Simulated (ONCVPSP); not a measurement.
# An ONCV potential for Ni, from input to tests

Task: generate the file, and judge it by its errors in other configurations, its logarithmic derivatives, its ghosts and its cutoff.

Method: ONCVPSP 4.0.1, PBE, scalar-relativistic.

### 1 Starting point

The settings as typed:

```
element                 : nickel (Ni, Z = 28)
type                    : optimised norm-conserving Vanderbilt (ONCV)
frozen core             : [Ar]
valence charge          : 10
reference configuration : 3d8 4s1 (charge +1)
partial waves           : 4s: rc 2.30 bohr, ncon 4, nbas 9, qcut 2.9 1/bohr, 2 projectors, debl 1.7 Ha; p scattering state at 0.04 Ha: rc 2.55 bohr, ncon 5, nbas 9, qcut 2.8 1/bohr, 1 projector; 3d: rc 1.60 bohr, ncon 4, nbas 9, qcut 8.1 1/bohr, local
local potential         : the d channel
core correction         : Teter function, fcfact 5, rcfact 1.2
```

### 2 The generation run

The input, Ni.dat:

```
# ATOM AND REFERENCE CONFIGURATION
# atsym  z   nc   nv     iexc    psfile
  Ni 28.00    5    2        4      upf
#
#   n    l    f
    1    0    2.00
    2    0    2.00
    2    1    6.00
    3    0    2.00
    3    1    6.00
    3    2    8.00
    4    0    1.00
#
# PSEUDOPOTENTIAL AND OPTIMIZATION
# lmax
    2
#
#   l,   rc,      ep,       ncon, nbas, qcut
    0    2.30    0.00    4    9    2.90
    1    2.55    0.04    5    9    2.80
    2    1.60    0.00    4    9    8.10
#
# LOCAL POTENTIAL
# lloc, lpopt,  rc(5),   dvloc0
    2    5    1.60    0.00
#
# VANDERBILT-KLEINMAN-BYLANDER PROJECTORs
# l, nproj, debl
    0    2    1.70
    1    1    3.20
    2    0    0.60
#
# MODEL CORE CHARGE
# icmod, fcfact, rcfact
    3    5.00    1.20
#
# LOG DERIVATIVE ANALYSIS
# epsh1, epsh2, depsh
   -2.00    5.00    0.02
#
# OUTPUT GRID
# rlmax, drl
    6.00    0.01
#
# TEST CONFIGURATIONS
# ncnf
    4
# nvcnf
#   n    l    f
    2
    3    2    8.00
    4    0    2.00
#
    2
    3    2    8.00
    4    0    0.00
#
    2
    3    2    7.00
    4    0    0.00
#
    3
    3    2    8.00
    4    0    1.00
    4    1    1.00
#
```

The run is started by

```console
$ oncvpsp.x < Ni.dat > Ni.out
```

Output in Ni.out (without the consistency checks and plot data):

```text
ONCVPSP  (Optimized Norm-Conservinng Vanderbilt PSeudopotential)
scalar-relativistic version 4.0.1

#   n    l    f        energy (Ha)
    1    0    2.00    -3.0212971E+02
    2    0    2.00    -3.6411059E+01
    2    1    6.00    -3.1371530E+01
    3    0    2.00    -4.4161002E+00
    3    1    6.00    -2.9587233E+00
    3    2    8.00    -6.5871516E-01
    4    0    1.00    -4.8450941E-01

Reference configufation results
  iterations    27
  all-electron total energy (Ha)   -1.52019455D+03

Begin loop to  construct optimized pseudo wave functions
and semi-local pseudopoentials for all angular momenta

   Wellstate for l =  0  n =  6
     eigenvalue =   1.2155
     asymptotic potential =   1.7155
     half-point radius =  4.6694

Calculating optimized projector #   1

 for l=   0

    Fraction of norm inside rc  0.448328
    Optimizing pswf for qcut=   2.89 a_B^-1,  ecut=   4.19 Ha
    Residual kinetic energy error=  1.57D-03 Ha

    Energy error per electron        Cutoff
         Ha          eV             Ha
         0.01000     0.27211        2.69
         0.00100     0.02721        5.12
         0.00010     0.00272       37.46
         0.00001     0.00027       46.24

Calculating optimized projector #   2

 for l=   0

    Fraction of norm inside rc  0.118168
    Optimizing pswf for qcut=   2.89 a_B^-1,  ecut=   4.19 Ha
    Residual kinetic energy error=  1.50D-02 Ha

    Energy error per electron        Cutoff
         Ha          eV             Ha
         0.01000     0.27211        4.41
         0.00100     0.02721       10.34
         0.00010     0.00272       33.32
         0.00001     0.00027       53.75

WARNING wellstate: moderately localized bound state found for n= 4 l=  1
WARNING scattering state with energy  0.05000000
WARNING will be used for the first projector

   Wellstate for l =  1  n =  5
     eigenvalue =   0.0500
     asymptotic potential =   0.5500
     half-point radius =  8.6065

Calculating optimized projector #   1

 for l=   1

    Fraction of norm inside rc  0.166736
    Optimizing pswf for qcut=   2.79 a_B^-1,  ecut=   3.90 Ha
    Residual kinetic energy error=  8.67D-04 Ha

    Energy error per electron        Cutoff
         Ha          eV             Ha
         0.01000     0.27211        1.28
         0.00100     0.02721        3.54
         0.00010     0.00272       20.66
         0.00001     0.00027       37.36

Calculating optimized projector #   1

 for l=   2

    Fraction of norm inside rc  0.872192
    Optimizing pswf for qcut=   8.10 a_B^-1,  ecut=  32.84 Ha
    Residual kinetic energy error=  6.22D-04 Ha

    Energy error per electron        Cutoff
         Ha          eV             Ha
         0.01000     0.27211       27.17
         0.00100     0.02721       31.69
         0.00010     0.00272      105.37
         0.00001     0.00027      131.14

Construct Vanderbilt / Kleinmman-Bylander projectors

B matrix Hermiticity error, ll=   0
   1   2   -7.0849E-05

  Orthonormal projector coefficients  1.0247E+01  2.8379E+00

Model core correction analysis
  based on d2Exc/dn_idn_j

d2excae - all-electron derivatives

   -2.718470D-02   -8.575417D-03
   -8.573042D-03   -4.275356D-02

d2excps - pseudofunction derivatives with no core correction

   -4.356984D-02   -1.001964D-02
   -1.001529D-02   -4.474673D-02

rms 2nd derivative error    8.315821E-03

rmatch, rhocmatch    0.8080   15.6058

Teter function model core charge with specified parameters

d2excps - pseudofunction derivatives with core correction

   -3.561510D-02   -9.699491D-03
   -9.695085D-03   -4.464142D-02

rms 2nd derivative error    4.391988E-03

Pseudoatom total energy  -35.366320

Diagnostic tests using Vanderbilt-Kleinman-Bylander pseudopotentials
  1 or more projectors used as specified by nproj input data

   l    rcore       rmatch      e in        delta e   norm test  slope test

   0   2.3016541   2.3715373  -0.4845094  -0.0000010   1.0000264   1.0000383
   0   2.3016541   2.3715373   1.2154906   0.0000043   1.0001393   1.0001393

   1   2.5633252   2.6411533   0.0500000   0.0000007   1.0000008   1.0000008

   2   1.6075378   1.6563462  -0.6587152  -0.0000015   0.9999972   1.0000085

 Testing for bound ghosts
   n   l    E NL Schr. Eq   E Basis Diag.   E Cutoff

       0                       -2.315266     65.57  WARNING - GHOST(-)
   1   0       -0.484510       -0.483039     65.57

       1                       -0.276551     46.17  WARNING - GHOST(-)

 Testing for highly-localized positive-energy ghosts
       l    <radius>/rc     E Basis Diag.   E Cutoff

       1        0.643141        0.756972     46.17  WARNING - GHOST(+)

Test configuration 0

   n   l     f        eae           eps        diff
   1   0  2.0000 -302.12970706
   2   0  2.0000  -36.41105929
   2   1  6.0000  -31.37153017
   3   0  2.0000   -4.41610021
   3   1  6.0000   -2.95872329
   3   2  8.0000   -0.65871516   -0.65871666   -1.50D-06
   4   0  1.0000   -0.48450941   -0.48451039   -9.82D-07

    Total energies and differences
      AE_ref= -1.52019455D+03  AE_tst= -1.52019455D+03  dif=  0.00D+00
      PS_ref= -3.53663196D+01  PS_tst= -3.53663196D+01  dif=  0.00D+00
      PSP excitation error=  0.00D+00

Test configuration 1

   n   l     f        eae           eps        diff
   1   0  2.0000 -301.79302479
   2   0  2.0000  -36.08165790
   2   1  6.0000  -31.04152425
   3   0  2.0000   -4.08135507
   3   1  6.0000   -2.62346029
   3   2  8.0000   -0.32611809   -0.32534595    7.72D-04
   4   0  2.0000   -0.20737762   -0.20790043   -5.23D-04

    Total energies and differences
      AE_ref= -1.52019455D+03  AE_tst= -1.52053716D+03  dif= -3.43D-01
      PS_ref= -3.53663196D+01  PS_tst= -3.57093517D+01  dif= -3.43D-01
      PSP excitation error=  4.21D-04

Test configuration 2

   n   l     f        eae           eps        diff
   1   0  2.0000 -302.52322818
   2   0  2.0000  -36.79354193
   2   1  6.0000  -31.75492161
   3   0  2.0000   -4.80484065
   3   1  6.0000   -3.34774717
   3   2  8.0000   -1.04241554   -1.04375610   -1.34D-03

    Total energies and differences
      AE_ref= -1.52019455D+03  AE_tst= -1.51955692D+03  dif=  6.38D-01
      PS_ref= -3.53663196D+01  PS_tst= -3.47298311D+01  dif=  6.36D-01
      PSP excitation error=  1.14D-03

Test configuration 3

   n   l     f        eae           eps        diff
   1   0  2.0000 -303.27509033
   2   0  2.0000  -37.56643301
   2   1  6.0000  -32.52586860
   3   0  2.0000   -5.53382286
   3   1  6.0000   -4.06840434
   3   2  7.0000   -1.72953876   -1.74414434   -1.46D-02

    Total energies and differences
      AE_ref= -1.52019455D+03  AE_tst= -1.51818005D+03  dif=  2.01D+00
      PS_ref= -3.53663196D+01  PS_tst= -3.33442925D+01  dif=  2.02D+00
      PSP excitation error= -7.52D-03

Test configuration 4

psatom: WARNING lschvkbb convergence error n,l,iter=   2   1   2
ea(ii),et,emin,emax -2.786506E-01 -3.065156E-01 -3.065156E-01 -3.065156E-01
run_config: WARNING for fully non-local PS atom, stg. 2
 WARNING no output for configuration 5
```

It took 2.9 s on 1 thread, shared host.

The projector energies used in the p channel were 0.050 Ha; the program set a typed value aside.

Partial waves on a coarse radial grid (AE all-electron, PS pseudo):

| r (bohr) | 4s AE | 4s PS |
| --- | --- | --- |
| 0.128 | 0.1581 | 0.0238 |
| 0.255 | 0.0771 | 0.0507 |
| 0.382 | -0.1748 | 0.0819 |
| 0.510 | -0.3013 | 0.1176 |
| 0.638 | -0.2815 | 0.1575 |
| 0.765 | -0.1733 | 0.2023 |
| 0.893 | -0.0268 | 0.2540 |
| 1.020 | 0.1237 | 0.3111 |
| 1.148 | 0.2634 | 0.3711 |
| 1.275 | 0.3827 | 0.4297 |
| 1.402 | 0.4803 | 0.4857 |
| 1.530 | 0.5573 | 0.5401 |
| 1.658 | 0.6144 | 0.5918 |
| 1.785 | 0.6538 | 0.6369 |
| 1.912 | 0.6783 | 0.6701 |
| 2.040 | 0.6902 | 0.6880 |
| 2.168 | 0.6915 | 0.6914 |
| 2.295 | 0.6843 | 0.6843 |
| 2.422 | 0.6702 | 0.6701 |
| 2.550 | 0.6505 | 0.6505 |
| 2.678 | 0.6267 | 0.6267 |
| 2.805 | 0.6001 | 0.6001 |
| 2.932 | 0.5715 | 0.5715 |
| 3.060 | 0.5413 | 0.5413 |
| 3.188 | 0.5106 | 0.5106 |
| 3.315 | 0.4800 | 0.4800 |

Densities times 4π (e/bohr³); a dash where the program caps the true core:

| r (bohr) | pseudo valence | true core | model core |
| --- | --- | --- | --- |
| 0.128 | 0.1705 | – | 73.83 |
| 0.382 | 6.177 | 74.58 | 47.4 |
| 0.638 | 16.43 | 30.91 | 18.6 |
| 0.893 | 12.75 | 10.4 | 4.007 |
| 1.148 | 4.803 | 2.752 | 0.3448 |
| 1.402 | 1.604 | 0.6875 | 0.001704 |
| 1.658 | 0.7666 | 0.1684 | 0.001492 |
| 1.912 | 0.4222 | 0.04199 | 8.757e-06 |
| 2.168 | 0.2455 | 0.01051 | 6.79e-05 |
| 2.422 | 0.1477 | 0.002697 | 4.81e-08 |
| 2.678 | 0.09041 | 0.0006924 | 6.711e-06 |
| 2.932 | 0.05619 | 0.0001815 | 0 |
| 3.188 | 0.035 | 4.751e-05 | 0 |

### 3 The configuration tests of the same run

1 test gave no usable energy difference (3d8 4s1 4p1).

Excitation and ionisation energies from 3d8 4s1, with the error of the potential.

```csv
valence configuration,charge,ΔE all-electron (eV),error AE − PS (meV)
3d8 4s2,0,-9.323,+11
3d8 4s0,+2,17.351,+31
3d7 4s0,+3,54.818,-205
```

### 4 Logarithmic derivatives

Taken from the files of the generation run. The phase is arctan(r·R′/R) of the radial function R, unwrapped, with energies in Ha. A pole is an energy at which the radial function vanishes at the test radius. The pseudo phase is shifted by a multiple of π to meet the all-electron one at the reference energy. Levels narrower than the energy grid can be missing from the poles. The last column is the largest difference on the grid between −0.5 and +0.5 Ha.

```tsv
channel	radius (bohr)	reference (Ha)	poles AE	poles PS	window around the reference with phases within 0.05 rad (Ha)	largest difference near zero (rad)
s	2.33	-0.48	0.68	0.68	below 2.5	0.000
p	2.59	0.05	0.77, 4.74	0.58, 1.01, 4.53	below 0.6	0.022
d	1.63	-0.66	-0.29	-0.22	-0.8 to -0.2	0.139
```

Phases (rad) along the scan:

| E (Ha) | d AE | d PS | p AE | p PS |
| --- | --- | --- | --- | --- |
| -1.98 | 1.044 | 1.122 | 1.284 | 1.280 |
| -1.62 | 0.890 | 1.000 | 1.227 | 1.221 |
| -1.26 | 0.507 | 0.678 | 1.127 | 1.118 |
| -0.90 | -0.574 | -0.496 | 0.903 | 0.886 |
| -0.54 | -1.357 | -1.351 | 0.181 | 0.145 |
| -0.18 | -1.639 | -1.587 | -0.956 | -0.961 |
| 0.18 | -1.804 | -1.699 | -1.348 | -1.349 |
| 0.54 | -1.955 | -1.774 | -1.506 | -1.538 |
| 0.90 | -2.144 | -1.837 | -1.604 | -4.673 |
| 1.26 | -2.440 | -1.901 | -1.694 | -4.780 |
| 1.62 | -2.938 | -1.973 | -1.819 | -4.878 |
| 1.98 | -3.547 | -2.063 | -2.104 | -5.050 |
| 2.34 | -3.976 | -2.184 | -3.276 | -5.680 |
| 2.70 | -4.217 | -2.361 | -4.241 | -7.207 |
| 3.06 | -4.360 | -2.628 | -4.472 | -7.584 |
| 3.42 | -4.452 | -3.016 | -4.568 | -7.707 |
| 3.78 | -4.518 | -3.460 | -4.624 | -7.772 |
| 4.14 | -4.568 | -3.825 | -4.663 | -7.816 |
| 4.50 | -4.607 | -4.070 | -4.694 | -7.851 |
| 4.86 | -4.641 | -4.230 | -4.721 | -7.885 |

### 5 Plane-wave cutoff and ghosts

From the same output: the cutoffs (Ha) at which the residual kinetic energy of the hardest occupied pseudo-wave falls to 1 and 0.1 mHa per electron are 32 Ha and 105 Ha.

The program's own ghost test: GHOST(-) flagged for s at -63.0 eV (a further GHOST(-) flag falls on a real empty level of the atom); GHOST(+) flagged for p at 20.6 eV.

Cutoff (Ha) at which the first wave of each channel reaches a given error (Ha per electron):

| error | s | p | d |
| --- | --- | --- | --- |
| 1.0e-02 | 2.7 | 1.3 | 27.2 |
| 3.2e-03 | 3.7 | 1.7 | 29.5 |
| 1.0e-03 | 5.1 | 3.5 | 31.7 |
| 3.2e-04 | 15.8 | 8.2 | 44.3 |
| 1.0e-04 | 37.5 | 20.7 | 105.4 |
| 3.2e-05 | 42.6 | 33.6 | 119.3 |
| 1.0e-05 | 46.2 | 37.4 | 131.1 |

### 6 Outcome

| quantity | value |
| --- | --- |
| cutoffs for 1 and 0.1 mHa per electron, occupied waves | 32 Ha and 105 Ha |
| bound ghosts | s at -63.00 eV |
| GHOST(+) flags | p at 21 eV |
| largest test error (AE − PS) | -205 meV, for 3d7 4s0 (1 test unsolved) |
| largest phase difference near zero energy, channels read | 0.139 rad |
| rms error of d²Exc/dn², without and with the model core | 8.32 and 4.39 mHa |
| projector energies reset by the program | p: 0.050 Ha |

A bound ghost (s) makes it unfit for use: electrons can fall into a state that the atom doesn't have. The worst unpolarised test, 3d7 4s0, is off by 205 meV on 54.8 eV; by total energies transferability rates as poor. That test lies far up in energy; among those under 40 eV, nearer to bonding, the largest error is 31 meV. Of the tests 1 gave no usable energy difference, which is a warning in itself. By its cutoff, 32 Ha for the looser tolerance, it is of middling hardness. The tighter tolerance needs 105 Ha, and converged work needs a cutoff nearer that. At the looser tolerance the 3d wave is the slowest; 4s needs 5 Ha. Near zero energy the largest phase difference among the channels read is 0.14 rad, in the d channel. The program also flags highly localised states, GHOST(+) (p). These are tests on the free atom; a crystal test is still owed.
